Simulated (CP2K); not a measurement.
**C3H7BCl− (SMILES C=C(C)[BH2-]Cl) at GFN1-xTB**

Aim: the vertical ionisation energy of C3H7BCl− at GFN1-xTB, from 2 runs. 

Program for the calculation: CP2K 2026.2.

1 further run of the same task is left out (it didn't finish).

**1. The molecule**

C3H7BCl−: 12 atoms, total charge -1, spin state singlet. As SMILES, `C=C(C)[BH2-]Cl`. The coordinates come from a GFN2-xTB relaxation. This is one conformer, not always the lowest.

Bond lengths: C1–C2 1.326 Å, C2–C3 1.505 Å, C2–B4 1.614 Å, B4–Cl5 1.904 Å, C1–H6 1.080 Å, C1–H7 1.089 Å, C3–H8 1.091 Å, C3–H9 1.090 Å, C3–H10 1.094 Å, B4–H11 1.203 Å, B4–H12 1.209 Å. Some angles: C1–C2–C3 119.1°, C1–C2–B4 123.8°, C3–C2–B4 117.1°, C2–B4–Cl5 107.2°, C2–C1–H6 121.6°, C2–C1–H7 123.2°, C2–C3–H8 109.8°, C2–C3–H9 109.3°, C2–C3–H10 112.4°, C2–B4–H11 113.5°.

**2. Energy and forces at GFN1-xTB**

Input file mol.inp:

```
&FORCE_EVAL
  METHOD QS
  &DFT
    CHARGE -1
    &QS
      METHOD XTB
      EPS_DEFAULT 1.0E-10
      &XTB
        GFN_TYPE TBLITE
        &TBLITE
          METHOD GFN1
        &END
        CHECK_ATOMIC_CHARGES F
      &END
    &END
    &POISSON
      PERIODIC NONE
      POISSON_SOLVER ANALYTIC
    &END
    &SCF
      SCF_GUESS ATOMIC
      EPS_SCF 1.0E-06
      MAX_SCF 150
      ADDED_MOS 8
      &DIAGONALIZATION
        ALGORITHM STANDARD
      &END
      &MIXING
        METHOD DIRECT_P_MIXING
        ALPHA 0.4
      &END
      &SMEAR ON
        METHOD FERMI_DIRAC
        ELECTRONIC_TEMPERATURE [K] 300
      &END
    &END
    &PRINT
      &MOMENTS
        PERIODIC F
        REFERENCE COM
        MAX_MOMENT 1
      &END
      &MO ON
        ENERGIES T
        OCCUPATION_NUMBERS T
        NDIGITS 6
        &EACH
          QS_SCF 0
        &END
        ADD_LAST NUMERIC
      &END
      &HIRSHFELD OFF
      &END
    &END
  &END
  &SUBSYS
    &CELL
      ABC 14.2 13.7 13.4
      PERIODIC NONE
    &END
    &COORD
      C      7.000175     8.132775     7.892030
      C      7.152145     6.892455     7.448440
      C      8.482115     6.210055     7.621510
      B      5.979125     6.045895     6.733570
      Cl     6.617595     5.544745     5.011640
      H      6.065645     8.662365     7.781830
      H      7.793215     8.690255     8.388360
      H      8.358255     5.305645     8.219270
      H      8.860325     5.905625     6.645790
      H      9.222295     6.854505     8.104800
      H      4.977705     6.684485     6.539290
      H      5.757075     5.009745     7.315830
    &END
  &END
  &PRINT
    &FORCES ON
    &END
  &END
&END

&GLOBAL
  PROJECT mol
  RUN_TYPE ENERGY_FORCE
  PRINT_LEVEL MEDIUM
&END
```

The run is started by

```sh
OMP_NUM_THREADS=1 cp2k.psmp -i mol.inp -o mol.out
```

The log of the run (excerpt; [...] marks lines left out):

```text
CP2K| version string:                                       CP2K version 2026.2
[...]
 GLOBAL| Method name                                                        CP2K
[...]
 GLOBAL| Run type                                                   ENERGY_FORCE
[...]
                             - Atoms:                                         12
[...]
                             - Spherical basis functions:                     39
[...]
 Number of electrons:                                                         30
[...]
  *** SCF run converged in    11 steps ***
[...]
  Fermi energy:                                                -0.08559073053363
[...]
 TB_DIPOLE| Moment [Debye]          2.12800003       0.71084088       1.31710916
 TB_DIPOLE| Derivative [a.u.]       0.00000000       0.00000000       0.00000000
[...]
 ENERGY| Total FORCE_EVAL ( QS ) energy [hartree]            -16.012057891412642
 FORCES| Atomic forces [hartree/bohr]
 FORCES|   Atom     x               y               z               |f|
 FORCES|      1  1.65338278E-03  4.34958963E-03  2.73824543E-03   5.39912888E-03
 FORCES|      2 -4.10080135E-03 -4.83319288E-03 -3.26286781E-03   7.12899933E-03
 FORCES|      3  1.52114362E-03 -7.24794529E-04  3.56265182E-04   1.72224560E-03
 FORCES|      4 -3.70612121E-03  4.35991279E-03  1.35856190E-02   1.47415473E-02
 FORCES|      5  8.27928751E-03 -6.13747403E-03 -2.00807023E-02   2.25709946E-02
 FORCES|      6 -2.56672304E-03  2.07906739E-03  3.19868475E-05   3.30327285E-03
 FORCES|      7 -4.71159696E-04  8.86440797E-04  5.78761913E-04   1.15876404E-03
 FORCES|      8  4.19914691E-04 -1.24873403E-03  1.43962943E-03   1.95146046E-03
 FORCES|      9  1.41178615E-03 -3.67863179E-04 -1.53416344E-03   2.11710201E-03
 FORCES|     10  1.05579094E-03 -2.26064745E-04  2.32841758E-04   1.10454292E-03
 FORCES|     11 -2.54882407E-03  2.35116970E-03  2.61710487E-03   4.34439190E-03
 FORCES|     12 -9.47676334E-04 -4.88056906E-04  3.29727921E-03   3.46530520E-03
 FORCES| Sum     3.63207728E-17  1.40024711E-16  1.67834496E-16
[...]
```

It took 0.45 s on 1 thread of Arm Neoverse N1, shared host; peak memory 0.14 GiB.

**3. Doublet neutral C3H7BCl at the same level**

Input file qs.inp:

```
&GLOBAL
  PROJECT qs
  RUN_TYPE ENERGY_FORCE
  PRINT_LEVEL MEDIUM
&END
&FORCE_EVAL
  METHOD Quickstep
  &DFT
    CHARGE 0
    MULTIPLICITY 2
    LSD T
    &QS
      METHOD XTB
      EPS_DEFAULT 1.0E-10
      &XTB
        GFN_TYPE TBLITE
        &TBLITE
          METHOD GFN1
        &END
        CHECK_ATOMIC_CHARGES F
      &END
    &END
    &POISSON
      PERIODIC NONE
      POISSON_SOLVER ANALYTIC
    &END
    &SCF
      SCF_GUESS ATOMIC
      EPS_SCF 1.0E-06
      MAX_SCF 150
      ADDED_MOS 4
      &DIAGONALIZATION
        ALGORITHM STANDARD
      &END
      &MIXING
        METHOD DIRECT_P_MIXING
        ALPHA 0.4
      &END
      &SMEAR ON
        METHOD FERMI_DIRAC
        ELECTRONIC_TEMPERATURE [K] 300
      &END
    &END
    &PRINT
      &MOMENTS
        PERIODIC F
        REFERENCE COM
        MAX_MOMENT 1
      &END
      &MO ON
        ENERGIES T
        OCCUPATION_NUMBERS T
        NDIGITS 6
        &EACH
          QS_SCF 0
        &END
        ADD_LAST NUMERIC
      &END
      &HIRSHFELD OFF
      &END
    &END
  &END
  &SUBSYS
    &CELL
      ABC [angstrom] 14.2 13.7 13.4
      PERIODIC NONE
    &END
    &COORD
      C      7.000175     8.132775     7.892030
      C      7.152145     6.892455     7.448440
      C      8.482115     6.210055     7.621510
      B      5.979125     6.045895     6.733570
      Cl     6.617595     5.544745     5.011640
      H      6.065645     8.662365     7.781830
      H      7.793215     8.690255     8.388360
      H      8.358255     5.305645     8.219270
      H      8.860325     5.905625     6.645790
      H      9.222295     6.854505     8.104800
      H      4.977705     6.684485     6.539290
      H      5.757075     5.009745     7.315830
    &END
  &END
  &PRINT
    &FORCES ON
    &END
  &END
&END
```

The run is started by

```sh
OMP_NUM_THREADS=1 cp2k.psmp -i qs.inp > qs.out 2>&1
```

The log of the run (excerpt; [...] marks lines left out):

```text
CP2K| version string:                                       CP2K version 2026.2
[...]
 GLOBAL| Method name                                                        CP2K
[...]
 GLOBAL| Run type                                                   ENERGY_FORCE
[...]
                             - Atoms:                                         12
[...]
                             - Spherical basis functions:                     39
[...]
 Number of electrons:                                                         15
[...]
  *** SCF run converged in    17 steps ***
[...]
  Fermi energy:                                                -0.42887104910282
[...]
 TB_DIPOLE| Moment [Debye]          0.12245189       0.26339657       1.33439407
 TB_DIPOLE| Derivative [a.u.]       0.00000000       0.00000000       0.00000000
[...]
 ENERGY| Total FORCE_EVAL ( QS ) energy [hartree]            -15.685148039198436
 FORCES| Atomic forces [hartree/bohr]
 FORCES|   Atom     x               y               z               |f|
 FORCES|      1 -3.65328938E-03  1.66270816E-02  9.12103636E-03   1.93131994E-02
 FORCES|      2 -2.92955916E-03 -2.59303602E-02 -3.44977979E-03   2.63223646E-02
 FORCES|      3  2.06758855E-03  1.72530644E-06 -1.05183599E-03   2.31975955E-03
 FORCES|      4  2.52654833E-02  1.61227728E-02 -1.57498285E-02   3.38577251E-02
 FORCES|      5 -5.69854433E-03 -1.58860523E-03  1.12826400E-02   1.27395070E-02
 FORCES|      6 -2.14874293E-03  1.52603143E-03  6.19400146E-04   2.70730949E-03
 FORCES|      7 -1.34652930E-03 -9.63297414E-04 -3.49256549E-03   3.86511278E-03
 FORCES|      8  1.00009958E-04 -1.26958015E-06  5.66127209E-04   5.74894443E-04
 FORCES|      9  1.51604803E-03 -3.82106971E-04 -7.83254572E-04   1.74868382E-03
 FORCES|     10 -1.86778446E-03 -8.46694869E-04 -9.73806873E-04   2.27020061E-03
 FORCES|     11 -5.24347914E-03 -5.06133888E-03  3.63529835E-03   8.14411560E-03
 FORCES|     12 -6.06120118E-03  4.96062019E-04  2.76569179E-04   6.08775228E-03
 FORCES| Sum    -5.29090660E-17  4.29018800E-16 -8.10983225E-17
[...]
```

Wall time 0.5 s (1 thread of Arm Neoverse N1, shared host); peak memory 0.14 GiB.

**4. What came out**

Level: GFN1-xTB.

| quantity | value |
| --- | --- |
| singlet C3H7BCl−: total energy | -16.01206 Eh |
| singlet C3H7BCl−: HOMO energy | -6.12 eV |
| singlet C3H7BCl−: LUMO energy | -1.43 eV |
| singlet C3H7BCl−: HOMO–LUMO gap | 4.68 eV |
| singlet C3H7BCl−: largest force on an atom | 1.161 eV/Å |
| doublet neutral C3H7BCl: total energy | -15.68515 Eh |
| doublet neutral C3H7BCl: dipole moment (from atomic charges alone) | 1.37 D |
| doublet neutral C3H7BCl: HOMO energy (highest over α and β) | -11.74 eV |
| doublet neutral C3H7BCl: LUMO energy (lowest over α and β) | -11.60 eV |
| doublet neutral C3H7BCl: largest force on an atom | 1.741 eV/Å |
| vertical detachment energy (to the doublet neutral) | 8.896 eV |

Removing an electron at fixed nuclei costs 8.90 eV (858 kJ/mol). The largest force (singlet C3H7BCl−) is 1.16 eV/Å: the shape isn't a stationary point for this species at this level. No empirical shift is applied, and without it xTB methods put this difference several eV too high. The dipole (doublet neutral C3H7BCl) comes from point charges on the atoms alone, without atomic dipoles, so it is partial.
